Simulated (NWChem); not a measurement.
Species: C₄H₈; SMILES C=CCC

```xyz
12

C      0.0407     1.8619    -0.2781
C      0.2126     0.7191     0.3883
C     -0.5698    -0.5398     0.1777
C      0.3035    -1.7265    -0.2191
H     -0.7265     1.9607    -1.0536
H      0.6557     2.7423    -0.0733
H      0.9989     0.6708     1.1545
H     -1.1049    -0.7868     1.1130
H     -1.3452    -0.3663    -0.5868
H      0.8321    -1.5314    -1.1649
H     -0.2979    -2.6392    -0.3493
H      1.0660    -1.9382     0.5475
```
Atoms are numbered in this order, from 1.

All runs: NWChem. Coordinates come from a PBE0/def2-SVP optimisation. Total energies compare along this basis series because the functional is fixed.

```tsv
level	basis functions	energy (Ha)	highest occupied level (eV)	orbital gap (eV)	dipole (D)	relative time
PBE/cc-pVDZ	96	-156.9917	-6.07	5.64	0.41	1
PBE/aug-cc-pVDZ	164	-157.0037	-6.24	5.43	0.45	5
PBE/cc-pVTZ	232	-157.0447	-6.21	5.56	0.42	6
```

Times are rough ratios from one shared machine.
